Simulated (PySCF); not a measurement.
# AlCNCl2O (AlCl2(NCO)): BP86/ANO-RCC-VTZP (sfX2C)

Aim: the vertical ionisation energy of AlCNCl2O (AlCl2(NCO)) at BP86/ANO-RCC-VTZP (sfX2C), from 2 runs. Input form: a Python script.

The results are computed with PySCF 2.14.0.

## 1. Starting point

AlCNCl2O has 6 atoms, charge 0, and is taken as a singlet. As SMILES, `O=C=[N][Al]([Cl])[Cl]`. Geometry: a GFN2-xTB relaxation, a rough one for these elements and not checked as a minimum.

Bond lengths: Al1–Cl2 2.015 Å, Al1–Cl3 2.016 Å, Al1–N4 1.794 Å, N4–C5 1.195 Å, C5–O6 1.154 Å. Angles: Cl2–Al1–Cl3 128.0°, Cl2–Al1–N4 116.1°, Cl3–Al1–N4 115.9°, Al1–N4–C5 179.1°, N4–C5–O6 179.9°.

## 2. The energy at BP86/ANO-RCC-VTZP (sfX2C)

The input, calc.py:

```python
from pyscf import gto, dft

mol = gto.M(
    atom=[
    ('Al', (0.597610, 1.032530, -0.003300)),
    ('Cl', (2.606740, 0.886640, 0.040100)),
    ('Cl', (-0.525530, 2.705970, -0.034740)),
    ('N', (-0.305290, -0.517370, -0.012350)),
    ('C', (-0.899290, -1.553700, -0.000460)),
    ('O', (-1.474230, -2.554080, 0.010740)),
],
    basis='ano-rcc-vtzp',
    spin=0,
    max_memory=1860,
    verbose=3,
)

calc0 = dft.RKS(mol, xc='bp86')
calc0 = calc0.sfx2c1e()
calc0.conv_tol = 1e-10
calc0.grids.level = 4
calc0.kernel()
if not calc0.converged:
    calc0 = calc0.newton().run(calc0.mo_coeff, calc0.mo_occ)

e_final = calc0.e_tot
print('E = %.10f Eh' % e_final)
```

Started as:

```bash
$ OMP_NUM_THREADS=1 python calc.py
```

What it wrote:

```text
converged SCF energy = -1334.74290781033
E = -1334.7429078103 Eh
```

It took 2.2 min on 1 thread of Arm Neoverse V2, shared host; peak memory 1.7 GiB.

## 3. The doublet cation

The input, input.xyz:

```xyz
6

Al     0.597610     1.032530    -0.003300
Cl     2.606740     0.886640     0.040100
Cl    -0.525530     2.705970    -0.034740
N     -0.305290    -0.517370    -0.012350
C     -0.899290    -1.553700    -0.000460
O     -1.474230    -2.554080     0.010740
```

The input, job.py:

```python
from pyscf import gto, dft

mol = gto.Mole()
mol.atom = 'input.xyz'
mol.verbose = 3
mol.charge = 1
mol.basis = 'ano-rcc-vtzp'
mol.max_memory = 1860
mol.spin = 1
mol.build()

mf = dft.UKS(mol, xc='bp86')
mf = mf.sfx2c1e()
mf.conv_tol = 1e-10
mf.grids.level = 4
mf.kernel()
if not mf.converged:
    mf = mf.newton().run(mf.mo_coeff, mf.mo_occ)

e_tot = mf.e_tot
print('E(%s) = %.9f' % ('BP86', e_tot))
```

Started as:

```bash
$ OMP_NUM_THREADS=1 python job.py
```

What it wrote:

```text
converged SCF energy = -1334.35801889359  <S^2> = 0.75347413  2S+1 = 2.0034711
E(BP86) = -1334.358018894
```

Wall time 3.1 min (1 thread of Arm Neoverse V2, shared host); peak memory 1.8 GiB.

## 4. What came out

Level: BP86/ANO-RCC-VTZP (sfX2C).

```
                                          quantity           value
                    singlet AlCNCl2O: total energy  -1334.74291 Eh
                   singlet AlCNCl2O: dipole moment          1.64 D
                     singlet AlCNCl2O: HOMO energy        -7.48 eV
                     singlet AlCNCl2O: LUMO energy        -2.08 eV
                   singlet AlCNCl2O: HOMO–LUMO gap         5.40 eV
                      doublet cation: total energy  -1334.35802 Eh
doublet cation: HOMO energy (highest over α and β)       -13.75 eV
 doublet cation: LUMO energy (lowest over α and β)       -13.28 eV
                              doublet cation: ⟨S²⟩           0.753
vertical ionisation energy (to the doublet cation)       10.473 eV
```

Removing an electron at fixed nuclei costs 10.47 eV (242 kcal/mol). The negative HOMO energy of the first species, 7.48 eV, lies 2.99 eV below that difference.
